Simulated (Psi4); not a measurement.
**PBE/6-31G(d) (spherical functions) run of AlGeNH4O (SMILES [NH2][GeH]1[O][AlH]1)**

What is the vertical ionisation energy of AlGeNH4O at PBE/6-31G* (spherical functions)? 

The calculation is run with Psi4 1.11.

## Step 1: The system as given

AlGeNH4O has 8 atoms, charge 0, and is taken as a singlet. As SMILES, `[NH2][GeH]1[O][AlH]1`. The coordinates come from a PBE0-D4/def2-TZVP relaxation. This is one conformer, not always the lowest.

Bond lengths: N1–Ge2 1.822 Å, Ge2–O3 1.896 Å, Ge2–Al4 2.331 Å, O3–Al4 1.699 Å, N1–H5 1.009 Å, N1–H6 1.008 Å, Ge2–H7 1.543 Å, Al4–H8 1.577 Å. Some angles: N1–Ge2–O3 114.7°, N1–Ge2–Al4 126.9°, O3–Ge2–Al4 46.0°, Ge2–O3–Al4 80.7°, Ge2–Al4–O3 53.4°, N1–Ge2–H7 103.9°, O3–Ge2–H7 108.8°, Al4–Ge2–H7 128.4°, Ge2–N1–H5 116.8°, Ge2–N1–H6 117.5°.

## Step 2: Energy and gradient at PBE/6-31G(d) (spherical functions)

input.json reads:

```json
{
 "schema_name": "qcschema_input",
 "schema_version": 1,
 "molecule": {
  "schema_name": "qcschema_molecule",
  "schema_version": 2,
  "symbols": ["N", "Ge", "O", "Al", "H", "H", "H", "H"],
  "geometry": [-1.89104893, 2.51409164, 0.97207512, 0.45183352, 0.00018897, 1.18466931, 2.22515251, -0.65384524, -1.85854564, 0.81541682, -3.50903244, -1.45338836, -1.25213253, 4.30177255, 1.15632342, -3.17870831, 2.40221985, -0.42726708, 2.33929197, 0.9673508, 3.18494441, 0.66461668, -6.13046052, -2.86406891],
  "molecular_charge": 0,
  "molecular_multiplicity": 1,
  "fix_symmetry": "c1",
  "fix_com": true,
  "fix_orientation": true
 },
 "driver": "gradient",
 "model": {
  "method": "pbe",
  "basis": "6-31G*"
 },
 "keywords": {
  "puream": true,
  "e_convergence": 1e-09,
  "d_convergence": 1e-08,
  "scf_type": "pk",
  "dft_radial_points": 99,
  "dft_spherical_points": 590,
  "scf_properties": ["MULLIKEN_CHARGES", "LOWDIN_CHARGES", "MAYER_INDICES"]
 }
}
```

Launch:

```bash
$ psi4 --qcschema input.json -n 1 --memory 1600MB
```

stdout:

```text
[...]
  Running in c1 symmetry.
[...]
  Nuclear repulsion =  340.293350484483142
[...]
  Multiplicity = 1
[...]
  Nalpha       = 32
  Nbeta        = 32
[...]
    Number of basis functions: 86
[...]
   @RKS iter   1: -2449.02886547650678   -1.46077e+00   3.43192e-02 DIIS/ADIIS
[...]
   @RKS iter  15: -2450.93052348215861   -2.27374e-12   3.40329e-09 DIIS
[...]
    Orbital Energies [Eh]
    ---------------------
    Doubly Occupied:
       1A   -397.040165     2A    -55.392781     3A    -49.182771
       4A    -43.799848     5A    -43.798782     6A    -43.798457
       7A    -18.735883     8A    -13.980126     9A     -5.988229
      10A     -4.204731    11A     -4.201767    12A     -4.200907
      13A     -3.944698    14A     -2.551273    15A     -2.546614
      16A     -2.543800    17A     -1.093126    18A     -1.091368
      19A     -1.089218    20A     -1.087342    21A     -1.086478
      22A     -0.829137    23A     -0.761916    24A     -0.473241
      25A     -0.436184    26A     -0.363705    27A     -0.340132
      28A     -0.311557    29A     -0.290671    30A     -0.252791
      31A     -0.216714    32A     -0.185920
[...]
  @RKS Final Energy: -2450.93052348215861
   => Energetics <=
    Nuclear Repulsion Energy =            340.2933504844831418
    One-Electron Energy =               -4090.5967193661808778
    Two-Electron Energy =                1413.4835389380659763
    DFT Exchange-Correlation Energy =    -114.1106935385268173
    Empirical Dispersion Energy =           0.0000000000000000
    VV10 Nonlocal Energy =                  0.0000000000000000
    Total Energy =                      -2450.9305234821586055
[...]
 Multipole Moments:
 ------------------------------------------------------------------------------------
     Multipole            Electronic (a.u.)      Nuclear  (a.u.)        Total (a.u.)
 ------------------------------------------------------------------------------------
 L = 1.  Multiply by 2.5417464519 to convert [e a0] to [Debye]
 Dipole X            :        -28.6187609           28.1960367           -0.4227242
 Dipole Y            :         31.5621646          -31.7026124           -0.1404479
 Dipole Z            :        -12.0901534           12.0014618           -0.0886916
 Magnitude           :                                                    0.4541889
[...]
  Mulliken Charges: (a.u.)
   Center  Symbol    Alpha    Beta     Spin     Total
       1     N     3.87276  3.87276  0.00000 -0.74552
       2    GE    15.88296 15.88296  0.00000  0.23408
       3     O     4.26181  4.26181  0.00000 -0.52361
       4    AL     6.31989  6.31989  0.00000  0.36022
       5     H     0.33252  0.33252  0.00000  0.33496
       6     H     0.33557  0.33557  0.00000  0.32886
       7     H     0.47751  0.47751  0.00000  0.04498
       8     H     0.51699  0.51699  0.00000 -0.03397
   Total alpha = 32.00000, Total beta = 32.00000, Total charge = -0.00000
[...]
  -Total Gradient:
     Atom            X                  Y                   Z
    ------   -----------------  -----------------  -----------------
       1        0.004330821929     0.000772857654    -0.007755143132
       2        0.005664307234     0.004587132592    -0.010517707112
       3       -0.017561205776    -0.015346672152     0.015622830934
       4        0.009394280172     0.016449986449    -0.003748097492
       5       -0.004667428631    -0.010043682403    -0.000993119984
       6        0.007027475278     0.001796310354     0.008334840517
       7       -0.004083300924    -0.002953709790    -0.004168798325
       8       -0.000130000589     0.004706008118     0.003206201836
[...]
```

The result, in JSON:

```text
{
 "driver": "gradient",
 "model": {
  "method": "pbe",
  "basis": "6-31G*"
 },
 "success": true,
 "return_result": [0.004330821928597413, 0.0007728576542116172, -0.007755143132372994, 0.005664307234132013, 0.00458713259159968, -0.010517707112488166, -0.01756120577558032, -0.01534667215190652, 0.015622830933919432, 0.009394280171806657, 0.01644998644859061, -0.0037480974919888465, -0.004667428630936291, -0.010043682402835347, -0.000993119984103518, 0.007027475277573025, 0.001796310354178026, 0.008334840517056824, -0.004083300923560629, -0.002953709790136476, -0.00416879832521827, -0.00013000058908325604, 0.004706008118049346, 0.0032062018355965213],
 "properties": {
  "calcinfo_nbasis": 86,
  "calcinfo_nmo": 86,
  "calcinfo_nalpha": 32,
  "calcinfo_nbeta": 32,
  "calcinfo_natom": 8,
  "nuclear_repulsion_energy": 340.29335048448314,
  "return_energy": -2450.9305234821586,
  "return_gradient": [0.004330821928597413, 0.0007728576542116172, -0.007755143132372994, 0.005664307234132013, 0.00458713259159968, -0.010517707112488166, -0.01756120577558032, -0.01534667215190652, 0.015622830933919432, 0.009394280171806657, 0.01644998644859061, -0.0037480974919888465, -0.004667428630936291, -0.010043682402835347, -0.000993119984103518, 0.007027475277573025, 0.001796310354178026, 0.008334840517056824, -0.004083300923560629, -0.002953709790136476, -0.00416879832521827, -0.00013000058908325604, 0.004706008118049346, 0.0032062018355965213],
  "scf_one_electron_energy": -4090.596719366181,
  "scf_two_electron_energy": 1413.483538938066,
  "scf_xc_energy": -114.11069353852682,
  "scf_dipole_moment": [-0.4227241773712045, -0.14044786547443522, -0.08869157534887506],
  "scf_total_energy": -2450.9305234821586,
  "scf_total_gradient": [0.004330821928597413, 0.0007728576542116172, -0.007755143132372994, 0.005664307234132013, 0.00458713259159968, -0.010517707112488166, -0.01756120577558032, -0.01534667215190652, 0.015622830933919432, 0.009394280171806657, 0.01644998644859061, -0.0037480974919888465, -0.004667428630936291, -0.010043682402835347, -0.000993119984103518, 0.007027475277573025, 0.001796310354178026, 0.008334840517056824, -0.004083300923560629, -0.002953709790136476, -0.00416879832521827, -0.00013000058908325604, 0.004706008118049346, 0.0032062018355965213],
  "scf_iterations": 15
 }
}
```

It took 40 s on 1 thread of Intel Xeon Platinum 8259CL at 2.50GHz (Skylake/Cascade Lake), shared host; peak memory 0.76 GiB.

## Step 3: The doublet cation, same level

job.py reads:

```python
import psi4

psi4.set_memory(1600000000)
psi4.set_num_threads(1)
psi4.core.set_output_file('output.dat', False)

mol = psi4.geometry("""
1 2
N     -1.89104893     2.51409164     0.97207512
Ge     0.45183352     0.00018897     1.18466931
O      2.22515251    -0.65384524    -1.85854564
Al     0.81541682    -3.50903244    -1.45338836
H     -1.25213253     4.30177255     1.15632342
H     -3.17870831     2.40221985    -0.42726708
H      2.33929197     0.96735080     3.18494441
H      0.66461668    -6.13046052    -2.86406891
units au
symmetry c1
""")

options = {'basis': '6-31G*', 'reference': 'uks', 'puream': True, 'e_convergence': 1e-09, 'd_convergence': 1e-08, 'scf_type': 'pk', 'dft_radial_points': 99, 'dft_spherical_points': 590, 'maxiter': 100}
psi4.set_options(options)

E, wfn = psi4.gradient("pbe", molecule=mol, return_wfn=True)
print('gradient / Eh bohr^-1')
print(E.np.round(6))
print(f'energy = {wfn.energy():.10f} Eh')
```

Launch:

```bash
$ python job.py
```

output.dat:

```text
[...]
  Running in c1 symmetry.
[...]
  Nuclear repulsion =  340.293350484483199
[...]
  Multiplicity = 2
[...]
  Nalpha       = 32
  Nbeta        = 31
[...]
    Number of basis functions: 86
[...]
   @UKS iter   1: -2448.99430892239798   -1.42621e+00   3.34009e-02 ADIIS/DIIS
[...]
   @UKS iter  18: -2450.63667927880897   -1.81899e-12   6.11142e-09 DIIS
[...]
   @S^2 Observed:                7.525857572E-01
[...]
    Orbital Energies [Eh]
    ---------------------
    Alpha Occupied:
       1A   -397.278590     2A    -55.630973     3A    -49.421217
       4A    -44.038800     5A    -44.037090     6A    -44.036666
       7A    -18.995148     8A    -14.202894     9A     -6.226428
      10A     -4.443468    11A     -4.440277    12A     -4.438263
      13A     -4.180884    14A     -2.786934    15A     -2.784368
      16A     -2.779209    17A     -1.331159    18A     -1.329768
      19A     -1.327606    20A     -1.325832    21A     -1.324927
      22A     -1.083330    23A     -0.977314    24A     -0.702619
      25A     -0.644414    26A     -0.592181    27A     -0.567497
      28A     -0.538034    29A     -0.511386    30A     -0.484328
      31A     -0.444573    32A     -0.432308
[...]
  @UKS Final Energy: -2450.63667927880897
   => Energetics <=
    Nuclear Repulsion Energy =            340.2933504844831987
    One-Electron Energy =               -4075.7450499234237213
    Two-Electron Energy =                1398.6230563436522516
    DFT Exchange-Correlation Energy =    -113.8080361835202581
    Empirical Dispersion Energy =           0.0000000000000000
    VV10 Nonlocal Energy =                  0.0000000000000000
    Total Energy =                      -2450.6366792788089697
[...]
 Multipole Moments:
 ------------------------------------------------------------------------------------
     Multipole            Electronic (a.u.)      Nuclear  (a.u.)        Total (a.u.)
 ------------------------------------------------------------------------------------
 L = 1.  Multiply by 2.5417464519 to convert [e a0] to [Debye]
 Dipole X            :          1.1159815           -1.7206821           -0.6047006
 Dipole Y            :         -1.4892701            0.7239704           -0.7652997
 Dipole Z            :          3.4809529           -3.7933523           -0.3123994
 Magnitude           :                                                    1.0241777
[...]
  -Total Gradient:
     Atom            X                  Y                   Z
    ------   -----------------  -----------------  -----------------
       1       -0.004384888318     0.018190297005     0.007978252847
       2       -0.006201684609    -0.049758551266    -0.023478106532
       3        0.002329626106    -0.010676030084    -0.003555646795
       4       -0.000817248572     0.048855793421     0.029134619239
       5       -0.002300812208    -0.013571076731    -0.012853223782
       6        0.011086514255    -0.000047055893     0.009820031092
       7       -0.002156188906     0.005410356983    -0.003823649170
       8        0.002419695256     0.001566171069    -0.003241086711
[...]
```

The script printed:

```text
gradient / Eh bohr^-1
[[-4.3850e-03  1.8190e-02  7.9780e-03]
 [-6.2020e-03 -4.9759e-02 -2.3478e-02]
 [ 2.3300e-03 -1.0676e-02 -3.5560e-03]
 [-8.1700e-04  4.8856e-02  2.9135e-02]
 [-2.3010e-03 -1.3571e-02 -1.2853e-02]
 [ 1.1087e-02 -4.7000e-05  9.8200e-03]
 [-2.1560e-03  5.4100e-03 -3.8240e-03]
 [ 2.4200e-03  1.5660e-03 -3.2410e-03]]
energy = -2450.6366792788 Eh
```

Run time: 58 s. Hardware: 1 thread of Intel Xeon Platinum 8259CL at 2.50GHz (Skylake/Cascade Lake), shared host; peak memory 0.77 GiB.

## Step 4: What came out

At PBE/6-31G* (spherical functions):

| quantity | value |
| --- | --- |
| singlet AlGeNH4O: total energy | -2450.93052 Eh |
| singlet AlGeNH4O: dipole moment | 1.15 D |
| singlet AlGeNH4O: HOMO energy | -5.06 eV |
| singlet AlGeNH4O: LUMO energy | -1.92 eV |
| singlet AlGeNH4O: HOMO–LUMO gap | 3.14 eV |
| singlet AlGeNH4O: largest force on an atom | 1.443 eV/Å |
| doublet cation: total energy | -2450.63668 Eh |
| doublet cation: HOMO energy (highest over α and β) | -11.60 eV |
| doublet cation: LUMO energy (lowest over α and β) | -10.94 eV |
| doublet cation: ⟨S²⟩ | 0.753 |
| doublet cation: largest force on an atom | 2.925 eV/Å |
| vertical ionisation energy (to the doublet cation) | 7.996 eV |

**Reading.** Removing an electron at fixed nuclei costs 8.00 eV (771 kJ/mol). The largest force (singlet AlGeNH4O) is 1.44 eV/Å: the shape isn't a stationary point for this species at this level. −ε(HOMO) before ionisation, 5.06 eV, is 2.94 eV below this ionisation energy.
